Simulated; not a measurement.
# MnAl2: a trial structure relaxed, part 3 of 3

Aim: relax a trial structure of MnAl2 and see where it ends.

DFT PBE, scalar-relativistic, plane waves, PAW.

### Step 4. Relaxation on the finer mesh

The end of the coarse run is made exact in the group found at a tolerance of 0.06 Å and reduced to its primitive cell.

Contents of input.yaml:

```yaml
crystal:
  lattice:
    - [0.0, 2.9523125087, 2.9523125087]
    - [2.9523125087, 0.0, 2.9523125087]
    - [2.9523125087, 2.9523125087, 0.0]
  atoms:
    - { symbol: Mn, position: [0.0, 0.0, 0.0], spin: 3.0 }
    - { symbol: Al, position: [0.25, 0.25, 0.25] }
    - { symbol: Al, position: [0.75, 0.75, 0.75] }
basis:
  ecutwfc: 420
kpoints:
  mp_grid: { grid: [14, 14, 14] }
hamiltonian:
  xc: pbe
scf:
  occupations: { method: gaussian, width: 0.1 }
output:
  forces: true
  stress: true
  eigenvalues: true
  populations: true
magnetization:
  spin_polarized: true
relax:
  adjacent_minimum: "off"
  f_tol: 0.01
  max_steps: 80
  cell: { stress_tol: 0.05 }
```

Launch:

```console
$ dft run input.yaml --threads 1 --pin off --max-ram 2560MiB --backend cpu --events-out ev --progress --plain --runs-dir out
```

Log:

```text
Warning: RAYON_NUM_THREADS=1 ignored (pool sized by the plan → 1); use --threads N
Engine: dft, x86_64-unknown-linux-gnu
Pseudopotentials: kind: paw
Pseudopotential: Mn, paw, valence charge 15, recommended cutoff 420 eV (normal), Mn.paw
Pseudopotential: Al, paw, valence charge 3, recommended cutoff 420 eV (normal), Al.paw
Functional definition: PBE
  parameter kappa = 0.804
  parameter beta = 0.06672455060314922
  exchange = pbe_x(kappa = kappa, mu = beta*pi^2/3)
  correlation = pbe_c(beta = beta)
Crystal: 3 atoms, lattice volume = 51.466 Å³
Basis set: ecut = 420 eV, 965 PW (Γ), exchange–correlation on 60×60×60 points (8 copies of the dense FFT grid, shifted against one another)
Bands: 16, of which v1, the nominal top of the filled ones, is band 11 counted from 1 (10 counted from 0)
Symmetry: 48 space group operations
Space group: Fm-3m (ITA 225), of the structure as read, at distance tolerance 3.7e-5 Å
Magnetic group: BNS 225.116 (UNI 1618), of the structure as read, at distance tolerance 3.7e-5 Å
k-points: 104 of 2744
Non-local potential: Mn, projectors of the file, l = 0: 3, l = 1: 2, l = 2: 3, l = 3: 1
Non-local potential: Al, projectors of the file, l = 0: 2, l = 1: 2, l = 2: 1
PAW form: soft (Blöchl's): semilocal exchange-correlation on the pseudo side does not see the compensation charge
PAW one-centre angular grid: Mn, 590 points (default); XC on 64 Gauss nodes
PAW one-centre angular grid: Al, 110 points (default); XC on 64 Gauss nodes
Initial density: superposition of atomic densities (chi_scale 0.1, normalization cell)
Starting moments: Σ|m| = 3 μB on 1 of 3 sites
Initial wavefunctions: pseudopotential atomic-orbital guess
Functional: x = pbe(κ = 0.804, μ = 0.2195149727645171), c = pbe(β = 0.06672455060314922)
iter 1 solved again at ethr=2.11e-3 eV; its pass at ethr=3.10e-3 eV (dr2=4.43e-1 eV) is discarded
SCF iter   1: F=—  HF=-4972.941914 eV  |F-HF|=—  |Δ(HF+E_count)|=         —  Δρ=2.00e-2 (↑1.58e-2 ↓2.00e-2)  dr2=4.47e-1  dr2_m=3.49e-2  M=3.010 μB ∫|m|=3.298 μB  β_m=0.30  ethr=2.11e-3  ⟨swp⟩=1.0  Hψ=21045  notcnv=0
Mixer restart at iter 1: flushing history
preconditioner: auto → Kerker (q_TF=auto, 2.350 Å⁻¹)  [metal: Δε(μ)=0.004 eV  Ē_g=6.183 eV  σ=0.100 eV  W_gap=0.02  n_scr=14 (ndim 8)  ℏωp=18.7 eV  f_vac=0.000  D(μ)=1.91/eV (n_scr^D=14)]
spin=Collinear: Kerker preconditioning applied to the charge; magnetization (m = ρ↑ − ρ↓) channel mixes plain (no charge-response kernel on spin).
SCF iter   2: F=—  HF=-4972.940075 eV  |F-HF|=—  |Δ(HF+E_count)|=   1.84e-3  Δρ=1.56e-2 (↑1.56e-2 ↓1.14e-2)  dr2=3.55e-1  dr2_m=3.36e-2  M=3.010 μB ∫|m|=3.337 μB  β_m=0.46  ethr=2.11e-3  ⟨swp⟩=2.0  Hψ=4470  notcnv=0  defer=1
SCF iter   3: F=—  HF=-4973.289867 eV  |F-HF|=—  |Δ(HF+E_count)|=   3.50e-1  Δρ=1.24e-2 (↑1.24e-2 ↓8.52e-3)  dr2=3.32e-1  dr2_m=1.03e-2  M=2.978 μB ∫|m|=3.346 μB  β_m=0.64  ethr=1.69e-3  ⟨swp⟩=2.0  Hψ=5004  notcnv=0  defer=34
SCF iter   4: F=—  HF=-4973.565602 eV  |F-HF|=—  |Δ(HF+E_count)|=   2.76e-1  Δρ=4.72e-3 (↑3.37e-3 ↓4.72e-3)  dr2=5.74e-2  dr2_m=2.19e-3  M=2.878 μB ∫|m|=3.319 μB  β_m=0.86  ethr=1.58e-3  ⟨swp⟩=2.5  Hψ=6209  notcnv=0  defer=174
SCF iter   5: F=—  HF=-4973.552679 eV  |F-HF|=—  |Δ(HF+E_count)|=         —  Δρ=7.62e-3 (↑7.62e-3 ↓1.90e-3)  dr2=3.91e-2  dr2_m=4.19e-3  M=2.792 μB ∫|m|=3.255 μB  β_m=0.86  ethr=2.73e-4  ⟨swp⟩=2.1  Hψ=6251  notcnv=0  defer=199
Mixer restart at iter 5: flushing history
SCF iter   6: F=—  HF=-4973.567947 eV  |F-HF|=—  |Δ(HF+E_count)|=   1.53e-2  Δρ=8.33e-3 (↑8.33e-3 ↓2.26e-3)  dr2=3.81e-2  dr2_m=4.64e-3  M=2.831 μB ∫|m|=3.290 μB  β_m=0.56  ethr=1.86e-4  ⟨swp⟩=2.0  Hψ=6950  notcnv=0  defer=197
SCF iter   7: F=—  HF=-4973.555781 eV  |F-HF|=—  |Δ(HF+E_count)|=   1.22e-2  Δρ=5.84e-4 (↑5.34e-4 ↓5.84e-4)  dr2=4.82e-4  dr2_m=6.66e-5  M=2.816 μB ∫|m|=3.275 μB  β_m=0.80  ethr=1.81e-4  ⟨swp⟩=2.5  Hψ=6433  notcnv=0  defer=194
SCF iter   8: F=—  HF=-4973.555899 eV  |F-HF|=—  |Δ(HF+E_count)|=   1.18e-4  Δρ=8.64e-4 (↑8.64e-4 ↓1.62e-4)  dr2=2.88e-4  dr2_m=8.34e-5  M=2.824 μB ∫|m|=3.280 μB  β_m=0.90  ethr=2.30e-6  ⟨swp⟩=2.0  Hψ=4714  notcnv=0  defer=192
SCF iter   9: F=—  HF=-4973.555890 eV  |F-HF|=—  |Δ(HF+E_count)|=   9.01e-6  Δρ=9.91e-5 (↑5.12e-5 ↓9.91e-5)  dr2=1.59e-5  dr2_m=7.21e-7  M=2.822 μB ∫|m|=3.278 μB  β_m=0.95  ethr=1.37e-6  ⟨swp⟩=2.5  Hψ=4972  notcnv=0  defer=193
SCF iter  10: F=—  HF=-4973.555889 eV  |F-HF|=—  |Δ(HF+E_count)|=   8.18e-7  Δρ=5.50e-5 (↑5.50e-5 ↓1.27e-5)  dr2=1.44e-6  dr2_m=5.00e-7  M=2.821 μB ∫|m|=3.278 μB  β_m=0.97  ethr=7.56e-8  ⟨swp⟩=2.0  Hψ=4448  notcnv=0  defer=193
SCF iter  11: F=—  HF=-4973.555889 eV  |F-HF|=—  |Δ(HF+E_count)|=   3.55e-7  Δρ=8.07e-6 (↑3.69e-6 ↓8.07e-6)  dr2=3.63e-8  dr2_m=7.59e-9  M=2.821 μB ∫|m|=3.278 μB  β_m=0.99  ethr=6.88e-9  ⟨swp⟩=2.3  Hψ=4694  notcnv=0  defer=193
SCF iter  12: F=-4973.555889 eV  HF=-4973.555889 eV  |F-HF|=1.81e-8  |Δ(HF+E_count)|=   4.54e-8  Δρ=5.09e-6 (↑1.13e-6 ↓5.09e-6)  dr2=2.12e-8  dr2_m=2.18e-9  M=2.821 μB ∫|m|=3.278 μB  ethr=1.73e-10  ⟨swp⟩=5.0  Hψ=13352  notcnv=0
SCF 1 converged in 12 iterations: F = -4973.555889 eV  dr2 = 2.12e-8
relax step   1: F+E_penalty+E_count = -4973.55588891 eV  Δ(F+E_penalty+E_count) = +0.000e0 eV  max|allowed force component| = 6.168e-18 eV/Å  Δτ_max = 0.0000 Å  P = +0.439 GPa  Ω = 51.466 Å³  (12 SCF iters, dr2 threshold 1.00e-7 eV, accepted)
Crystal: 3 atoms, lattice volume = 51.680 Å³
Initial density: handed on by an earlier stage of this run
Starting moments: Σ|m| = 3 μB on 1 of 3 sites; this step starts from the density that it was given
Initial wavefunctions: those handed on with the density
iter 1 solved again at ethr=4.25e-7 eV; its pass at ethr=3.10e-3 eV (dr2=8.93e-5 eV) is discarded
SCF iter   1: F=—  HF=-4973.556176 eV  |F-HF|=—  |Δ(HF+E_count)|=         —  Δρ=6.60e-4 (↑6.60e-4 ↓2.36e-4)  dr2=9.16e-5  dr2_m=9.08e-5  M=2.829 μB ∫|m|=3.288 μB  β_m=0.65  ethr=4.25e-7  ⟨swp⟩=2.3  Hψ=18586  notcnv=0
preconditioner: auto → none  [metal: Δε(μ)=0.018 eV  Ē_g=6.191 eV  σ=0.100 eV  W_gap=0.10  n_scr=8 (ndim 8)  ℏωp=18.6 eV  f_vac=0.000  D(μ)=2.31/eV (n_scr^D=14)]
SCF iter   2: F=—  HF=-4973.556135 eV  |F-HF|=—  |Δ(HF+E_count)|=   4.12e-5  Δρ=4.13e-4 (↑4.13e-4 ↓2.57e-4)  dr2=2.02e-4  dr2_m=3.03e-6  M=2.826 μB ∫|m|=3.285 μB  β_m=0.34  ethr=4.25e-7  ⟨swp⟩=2.0  Hψ=5553  notcnv=0
SCF iter   3: F=—  HF=-4973.556140 eV  |F-HF|=—  |Δ(HF+E_count)|=   5.52e-6  Δρ=2.14e-4 (↑2.14e-4 ↓2.02e-4)  dr2=2.46e-6  dr2_m=2.01e-5  M=2.829 μB ∫|m|=3.288 μB  β_m=0.33  ethr=4.25e-7  ⟨swp⟩=2.0  Hψ=5340  notcnv=0
SCF iter   4: F=—  HF=-4973.556172 eV  |F-HF|=—  |Δ(HF+E_count)|=   3.22e-5  Δρ=1.49e-4 (↑1.24e-4 ↓1.49e-4)  dr2=9.37e-7  dr2_m=8.72e-6  M=2.832 μB ∫|m|=3.290 μB  β_m=0.44  ethr=1.17e-8  ⟨swp⟩=2.2  Hψ=5149  notcnv=0
SCF iter   5: F=—  HF=-4973.556197 eV  |F-HF|=—  |Δ(HF+E_count)|=   2.43e-5  Δρ=6.09e-5 (↑4.87e-5 ↓6.09e-5)  dr2=1.79e-7  dr2_m=1.41e-6  M=2.835 μB ∫|m|=3.293 μB  β_m=0.62  ethr=4.46e-9  ⟨swp⟩=2.6  Hψ=6027  notcnv=0
SCF iter   6: F=—  HF=-4973.556200 eV  |F-HF|=—  |Δ(HF+E_count)|=   2.89e-6  Δρ=7.27e-6 (↑7.27e-6 ↓6.30e-6)  dr2=7.94e-8  dr2_m=3.35e-9  M=2.837 μB ∫|m|=3.295 μB  β_m=0.81  ethr=8.53e-10  ⟨swp⟩=2.7  Hψ=6373  notcnv=0
SCF iter   7: F=—  HF=-4973.556200 eV  |F-HF|=—  |Δ(HF+E_count)|=   2.04e-7  Δρ=2.35e-6 (↑2.35e-6 ↓1.71e-6)  dr2=7.83e-9  dr2_m=3.49e-10  M=2.837 μB ∫|m|=3.295 μB  β_m=0.90  ethr=3.78e-10  ⟨swp⟩=2.2  Hψ=5261  notcnv=0
SCF iter   8: F=-4973.556200 eV  HF=-4973.556200 eV  |F-HF|=5.39e-9  |Δ(HF+E_count)|=   2.19e-8  Δρ=2.41e-6 (↑8.29e-7 ↓2.41e-6)  dr2=6.03e-9  dr2_m=3.44e-10  M=2.837 μB ∫|m|=3.295 μB  ethr=3.73e-11  ⟨swp⟩=1.3  Hψ=9916  notcnv=0
SCF 2 converged in 8 iterations: F = -4973.556200 eV  dr2 = 6.03e-9
relax step   2: F+E_penalty+E_count = -4973.55619977 eV  Δ(F+E_penalty+E_count) = -3.109e-4 eV  max|allowed force component| = 2.390e-17 eV/Å  Δτ_max = 0.0000 Å  P = +0.127 GPa  Ω = 51.680 Å³  energy of the carried Pulay correction = -6.660e-5 eV  (8 SCF iters, dr2 threshold 3.00e-7 eV, accepted)
Crystal: 3 atoms, lattice volume = 51.767 Å³
iter 1 solved again at ethr=7.10e-8 eV; its pass at ethr=3.10e-3 eV (dr2=1.49e-5 eV) is discarded
SCF iter   1: F=—  HF=-4973.556204 eV  |F-HF|=—  |Δ(HF+E_count)|=         —  Δρ=2.68e-4 (↑2.68e-4 ↓9.53e-5)  dr2=1.51e-5  dr2_m=1.49e-5  M=2.840 μB ∫|m|=3.299 μB  β_m=0.65  ethr=7.10e-8  ⟨swp⟩=2.2  Hψ=18073  notcnv=0
preconditioner: auto → none  [metal: Δε(μ)=0.006 eV  Ē_g=6.187 eV  σ=0.100 eV  W_gap=0.03  n_scr=8 (ndim 8)  ℏωp=18.6 eV  f_vac=0.000  D(μ)=2.30/eV (n_scr^D=14)]
SCF iter   2: F=—  HF=-4973.556197 eV  |F-HF|=—  |Δ(HF+E_count)|=   6.79e-6  Δρ=1.68e-4 (↑1.68e-4 ↓1.04e-4)  dr2=3.32e-5  dr2_m=5.13e-7  M=2.839 μB ∫|m|=3.298 μB  β_m=0.34  ethr=7.10e-8  ⟨swp⟩=2.0  Hψ=5553  notcnv=0
SCF iter   3: F=—  HF=-4973.556198 eV  |F-HF|=—  |Δ(HF+E_count)|=   8.00e-7  Δρ=8.64e-5 (↑8.64e-5 ↓8.10e-5)  dr2=4.04e-7  dr2_m=3.26e-6  M=2.840 μB ∫|m|=3.299 μB  β_m=0.33  ethr=7.10e-8  ⟨swp⟩=2.0  Hψ=5341  notcnv=0
SCF iter   4: F=—  HF=-4973.556203 eV  |F-HF|=—  |Δ(HF+E_count)|=   5.09e-6  Δρ=5.98e-5 (↑4.93e-5 ↓5.98e-5)  dr2=1.58e-7  dr2_m=1.40e-6  M=2.841 μB ∫|m|=3.300 μB  β_m=0.44  ethr=1.92e-9  ⟨swp⟩=2.2  Hψ=5053  notcnv=0
SCF iter   5: F=—  HF=-4973.556207 eV  |F-HF|=—  |Δ(HF+E_count)|=   3.91e-6  Δρ=2.46e-5 (↑1.97e-5 ↓2.46e-5)  dr2=3.05e-8  dr2_m=2.32e-7  M=2.842 μB ∫|m|=3.301 μB  β_m=0.62  ethr=7.55e-10  ⟨swp⟩=2.6  Hψ=6002  notcnv=0
SCF iter   6: F=—  HF=-4973.556207 eV  |F-HF|=—  |Δ(HF+E_count)|=   4.93e-7  Δρ=2.86e-6 (↑2.86e-6 ↓2.42e-6)  dr2=1.18e-8  dr2_m=5.37e-10  M=2.843 μB ∫|m|=3.302 μB  β_m=0.81  ethr=1.45e-10  ⟨swp⟩=2.7  Hψ=6348  notcnv=0
SCF iter   7: F=—  HF=-4973.556207 eV  |F-HF|=—  |Δ(HF+E_count)|=   2.96e-8  Δρ=9.84e-7 (↑9.84e-7 ↓7.11e-7)  dr2=1.36e-9  dr2_m=5.90e-11  M=2.843 μB ∫|m|=3.302 μB  β_m=0.91  ethr=5.60e-11  ⟨swp⟩=2.5  Hψ=5394  notcnv=0
SCF iter   8: F=-4973.556207 eV  HF=-4973.556207 eV  |F-HF|=8.93e-10  |Δ(HF+E_count)|=   3.60e-9  Δρ=9.75e-7 (↑3.38e-7 ↓9.75e-7)  dr2=9.98e-10  dr2_m=5.61e-11  M=2.843 μB ∫|m|=3.302 μB  ethr=6.46e-12  ⟨swp⟩=1.4  Hψ=9984  notcnv=0
SCF 3 converged in 8 iterations: F = -4973.556207 eV  dr2 = 9.98e-10
relax step   3: F+E_penalty+E_count = -4973.55620737 eV  Δ(F+E_penalty+E_count) = -7.608e-6 eV  max|allowed force component| = 1.465e-17 eV/Å  Δτ_max = 0.0000 Å  P = +0.001 GPa  Ω = 51.767 Å³  energy of the carried Pulay correction = -9.366e-5 eV  (8 SCF iters, dr2 threshold 4.00e-8 eV, accepted)
Initial wavefunctions: pseudopotential atomic-orbital guess (no wavefunctions were taken with the density)
iter 1 solved again at ethr=2.97e-8 eV; its pass at ethr=3.10e-3 eV (dr2=6.24e-6 eV) is discarded
SCF iter   1: F=—  HF=-4973.556298 eV  |F-HF|=—  |Δ(HF+E_count)|=         —  Δρ=4.43e-6 (↑2.42e-6 ↓4.43e-6)  dr2=5.10e-9  dr2_m=1.46e-9  M=2.843 μB ∫|m|=3.302 μB  β_m=0.65  ethr=2.97e-8  ⟨swp⟩=3.0  Hψ=26330  notcnv=0
preconditioner: auto → none  [metal: Δε(μ)=0.006 eV  Ē_g=6.188 eV  σ=0.100 eV  W_gap=0.03  n_scr=8 (ndim 8)  ℏωp=18.6 eV  f_vac=0.000  D(μ)=2.29/eV (n_scr^D=14)]
SCF iter   2: F=—  HF=-4973.556296 eV  |F-HF|=—  |Δ(HF+E_count)|=   1.24e-6  Δρ=1.86e-6 (↑1.86e-6 ↓1.61e-6)  dr2=1.51e-9  dr2_m=4.74e-10  M=2.843 μB ∫|m|=3.302 μB  β_m=0.48  ethr=2.43e-11  ⟨swp⟩=2.1  Hψ=5201  notcnv=0
SCF iter   3: F=—  HF=-4973.556296 eV  |F-HF|=—  |Δ(HF+E_count)|=   1.82e-9  Δρ=1.42e-6 (↑1.42e-6 ↓9.28e-7)  dr2=7.19e-10  dr2_m=3.30e-10  M=2.843 μB ∫|m|=3.302 μB  β_m=0.43  ethr=7.20e-12  ⟨swp⟩=2.0  Hψ=5553  notcnv=0
SCF iter   4: F=—  HF=-4973.556296 eV  |F-HF|=—  |Δ(HF+E_count)|=  3.22e-10  Δρ=4.82e-7 (↑3.97e-7 ↓4.82e-7)  dr2=3.27e-11  dr2_m=7.54e-11  M=2.843 μB ∫|m|=3.302 μB  β_m=0.71  ethr=3.42e-12  ⟨swp⟩=2.2  Hψ=4605  notcnv=0
SCF iter   5: F=—  HF=-4973.556296 eV  |F-HF|=—  |Δ(HF+E_count)|=  5.82e-10  Δρ=5.43e-7 (↑5.43e-7 ↓3.06e-7)  dr2=2.25e-11  dr2_m=8.46e-11  M=2.843 μB ∫|m|=3.302 μB  β_m=0.71  ethr=1.00e-12  ⟨swp⟩=2.2  Hψ=5084  notcnv=0
SCF iter   6: F=—  HF=-4973.556296 eV  |F-HF|=—  |Δ(HF+E_count)|=  7.46e-11  Δρ=8.97e-8 (↑8.97e-8 ↓3.29e-8)  dr2=2.51e-12  dr2_m=1.18e-12  M=2.843 μB ∫|m|=3.302 μB  β_m=0.82  ethr=1.00e-12  ⟨swp⟩=1.5  Hψ=3917  notcnv=0
SCF iter   7: F=-4973.556296 eV  HF=-4973.556296 eV  |F-HF|=9.09e-12  |Δ(HF+E_count)|=    0.00e0  Δρ=9.04e-8 (↑3.48e-8 ↓9.04e-8)  dr2=9.33e-12  dr2_m=4.31e-13  M=2.843 μB ∫|m|=3.302 μB  ethr=1.00e-12  ⟨swp⟩=3.7  Hψ=12044  notcnv=0
SCF 4 converged in 7 iterations: F = -4973.556296 eV  dr2 = 9.33e-12
relax step   4: F+E_penalty+E_count = -4973.55629644 eV  Δ(F+E_penalty+E_count) = -8.906e-5 eV  max|allowed force component| = 4.009e-17 eV/Å  Δτ_max = 0.0000 Å  P = +0.003 GPa  Ω = 51.767 Å³  stress off target by 3.02e-3 GPa  SCF on the basis re-selected at this cell (its energy is not comparable with the rows above)  (7 SCF iters)
basis re-selected at this cell: Δ(F+E_penalty+E_count) = -8.906e-5 eV, ΔP = +0.002 GPa vs the last step (what re-selecting the basis moved, of the pressure what is left beyond the Pulay correction that the steps carried, after the strain that the cell walked since its last selection, with what the two solves' SCF thresholds leave and, on support functions, any second-order correction that the steps lacked; it is no measure of the basis error at this ecutwfc). This SCF's stress stands 3.02e-3 GPa from its target on what of the cell is left free (relax.cell.stress_tol is 5.00e-2 GPa) and its largest allowed force component is 4.01e-17 eV/Å (relax.f_tol is 1.00e-2 eV/Å): within both
SCF converged after 7 iterations
Magnetization: 2.8432 μB (11.9216 up, 9.0784 down)
Absolute magnetization: 3.3027 μB (∫|ρ↑−ρ↓|, with the PAW one-centre terms)
Spin contamination: 0.1675 ħ² per cell (⟨S²⟩ above its minimum at these occupations)
Per-site moments (μB) at R_I (Å): [(2.7945584175813054, 1.0567275995041288), (-0.048710463564895896, 1.0567275995041288), (-0.04871046356489581, 1.0567275995041288)]
Free energy (F): -4973.556296 eV
Harris-Foulkes:  -4973.556296 eV  (|F-HF|=9.09e-12)
Internal energy: -4973.544844 eV  (E = F + TS)
E sigma→0 (E₀):  -4973.550570 eV
Entropy (-TS):   -0.011453 eV (-3.818 meV/atom)
Fermi energy:    8.380157 eV
--- Per-component energies (eV) ---
  E_band       = -306.602828
  E_kinetic    = 350.311428
  E_local      = -2798.679496  (includes V_loc(G=0)·N_el)
  E_nonlocal   = 265.349605
  E_hartree    = 1194.072384
  E_xc         = -192.217234
  E_vxc        = -202.154265  (∫ρ·V_xc dr)
  E_paw        = -2236.977802  (= ΣΔE_a)
  E_vpaw       = -309.574643  (= ΣTr[D̂ρ^β])
  E_aug_tail   = -0.000014  (compensation charges beyond the density's cutoff)
  E_ewald      = -1555.403714
  E_smearing   = -0.011453  (= −TS)
  E_closure    = 0.000000  (closes the sum)
  Σ components = -4973.556296   (vs F -4973.556296, Δ=0.00e0)
--- Forces (eV/Å), atoms counted from 1 ---
  atom   1  Mn    -0.00000000     0.00000000     0.00000000
  atom   2  Al    -0.00000000    -0.00000000    -0.00000000
  atom   3  Al     0.00000000     0.00000000     0.00000000
  max |Σ_I F_I| component: 4.63e-18 eV/Å
--- Stress (GPa, compression-positive) ---
        0.003018       0.000000       0.000000
       -0.000000       0.003018       0.000000
       -0.000000      -0.000000       0.003018
  P = ⅓ Tr σ = 0.0030 GPa (0.030 kbar)
--- Band table (eV; the first three rows and the last of 208) ---
  k-point 0 ↑: bands = ["-71.9790", "-40.7464", "-40.7464", "-40.7464", "-0.8356", "5.4160", "5.4160", "5.4160", "6.2441", "6.2441", "12.0090", "12.0210", "12.0210", "12.0210", "12.5556", "12.5556"]
  k-point 1 ↑: bands = ["-71.9790", "-40.7464", "-40.7464", "-40.7464", "-0.7700", "5.3561", "5.4344", "5.4344", "6.2369", "6.2369", "10.8986", "11.6693", "11.6693", "12.0604", "12.9467", "12.9467"]
  k-point 2 ↑: bands = ["-71.9790", "-40.7467", "-40.7464", "-40.7464", "-0.5742", "5.1768", "5.4837", "5.4837", "6.2228", "6.2228", "9.6060", "11.1819", "11.1819", "12.1890", "13.4132", "13.4132"]
  k-point 103 ↓: bands = ["-68.9969", "-37.8207", "-37.8205", "-37.8199", "3.4552", "3.8808", "4.7138", "5.3104", "8.1735", "8.4253", "8.6384", "9.2276", "9.9113", "13.1738", "14.1219", "14.2634"]
--- Relaxed structure (3 steps of the walk, 3 accepted, 1 SCFs on fresh bases) ---
  F+E_penalty+E_count = -4973.55629644 eV   max|allowed force component| = 4.009e-17 eV/Å   (the final SCF, on the basis selected at the relaxed cell)
  cell:  # Å, volume = 51.7673 Å³
    - [-1.910764512335845e-35, 2.958070128648804, 2.958070128648804]
    - [2.958070128648804, -1.2419969330183e-34, 2.958070128648804]
    - [2.958070128648804, 2.958070128648804, -4.1399897767276674e-35]
  atoms:
    - { symbol: Mn, position: [-9.485068929435916e-36, 7.21997784180943e-36, -1.4921287539739487e-35] }
    - { symbol: Al, position: [0.25, 0.25, 0.25] }
    - { symbol: Al, position: [0.7499999999999999, 0.7499999999999999, 0.7499999999999999] }
--- Löwdin populations: 3 sites ---
  site symbol       q [e]    m [muB]
     0     Mn     14.4818     3.0668
     1     Al      3.1927    -0.1304
     2     Al      3.1927    -0.1304
  spilling = 0.006320 (of n_electrons = 21.000000)
```

Wall time 65 s (1 thread of Intel Xeon at 2.70GHz, shared host); peak memory 0.48 GiB.

The steps of the relaxation:

| step | E - E(step 1) (eV/cell) | largest force component (eV/Å) | pressure (GPa) | volume (Å³) |
| --- | --- | --- | --- | --- |
| 1 | 0.0000 | 0.0000 | 0.44 | 51.47 |
| 2 | -0.0003 | 0.0000 | 0.13 | 51.68 |
| 3 | -0.0003 | 0.0000 | 0.00 | 51.77 |
| 4 | -0.0004 | 0.0000 | 0.00 | 51.77 |

Step 1 is the start. Step 4 repeats the geometry before it on a plane-wave basis chosen anew for that cell, so its energy need not be comparable with the rows above.

Lengths and angles in the start's conventional setting:

|  | before | after | change |
| --- | --- | --- | --- |
| a (Å) | 5.905 | 5.916 | +0.2 % |
| b (Å) | 5.905 | 5.916 | +0.2 % |
| c (Å) | 5.905 | 5.916 | +0.2 % |
| volume (Å³/atom) | 17.16 | 17.26 | +0.6 % |
| shortest distance (Å) | 2.557 | 2.562 | +0.2 % |
| space group (0.01 Å) | Fm-3m | Fm-3m | same |

The run keeps the 48 symmetry operations of the start, so it could not have lowered the symmetry.

Per atom:

```
atom  moment in the atom's sphere (μB)  Löwdin electrons
 Mn1                              2.79             14.48
 Al2                             -0.05              3.19
 Al3                             -0.05              3.19
```

### Step 5. The same system, input altered

Contents of input.yaml:

```yaml
crystal:
  lattice:
    - [0.0, 2.9580701286, 2.9580701286]
    - [2.9580701286, 0.0, 2.9580701286]
    - [2.9580701286, 2.9580701286, 0.0]
  atoms:
    - { symbol: Mn, position: [0.0, 0.0, 0.0], spin: 3.0 }
    - { symbol: Al, position: [0.25, 0.25, 0.25] }
    - { symbol: Al, position: [0.75, 0.75, 0.75] }
basis:
  ecutwfc: 420
kpoints:
  mp_grid: { grid: [14, 14, 14] }
hamiltonian:
  xc: pbe
scf:
  occupations: { method: gaussian, width: 0.1 }
  max_iter: 80
output:
  forces: true
  eigenvalues: true
  stress: true
magnetization:
  spin_polarizeds: true
```

Launch:

```console
$ dft run input.yaml --threads 1 --pin off --max-ram 2560MiB --backend cpu --events-out ev --progress --plain --runs-dir out
```

Log:

```text
Error: YAML parse error: error: line 24 column 3: unknown field `spin_polarizeds`, expected one of spin_polarized, noncollinear, spin_orbit, initial_magnetization, per_species, retry_lost_moments, magnetic_field, spin_locking, spin_spiral
  --> <input>:24:3
   |
22 |   stress: true
23 | magnetization:
24 |   spin_polarizeds: true
   |   ^ unknown field `spin_polarizeds`, expected one of spin_polarized, noncollinear, spin_orbit, initial_magnetization, per_species, retry_lost_moments, magnetic_field, spin_locking, spin_spiral
```

Run time: 0.05 s. Hardware: 1 thread of Intel Xeon at 2.70GHz, shared host; peak memory 0.027 GiB.

### Step 6. Why it ended so

Nothing was computed: the input was turned down at the start. The line that matters: «line 24 column 3: unknown field `spin_polarizeds`, expected one of spin_polarized, noncollinear, spin_orbit, initial_magnetization, ...»

Look at the input: magnetization.spin_polarizeds is true. The parser met a name that isn't among its keywords: a slip in spelling.

The cure: correct the name of the key.

### Step 7. Results

What follows sums up all 3 parts. Changes of volume or cell count from the first structure of part 1.

| quantity | value |
| --- | --- |
| symmetry at the end (tolerance 0.05 Å) | space group Fm-3m (No. 225) |
| conventional cell | a = 5.916 Å, b = 5.916 Å, c = 5.916 Å, α = 90.00°, β = 90.00°, γ = 90.00° |
| volume | 17.26 Å³/atom |
| energy over the elements | +0.11 eV/atom |
| gap on the mesh | none (metal) |
| total moment | 2.84 μB/cell |

The space group Fm-3m (No. 225) is kept, and the volume per atom shrinks by 2.9 % from the first guess. The formation energy is positive, so the separate elements lie lower. No finished test with a distortion of lower symmetry is shown, so the end may be a saddle point. Other magnetic orders were not searched.
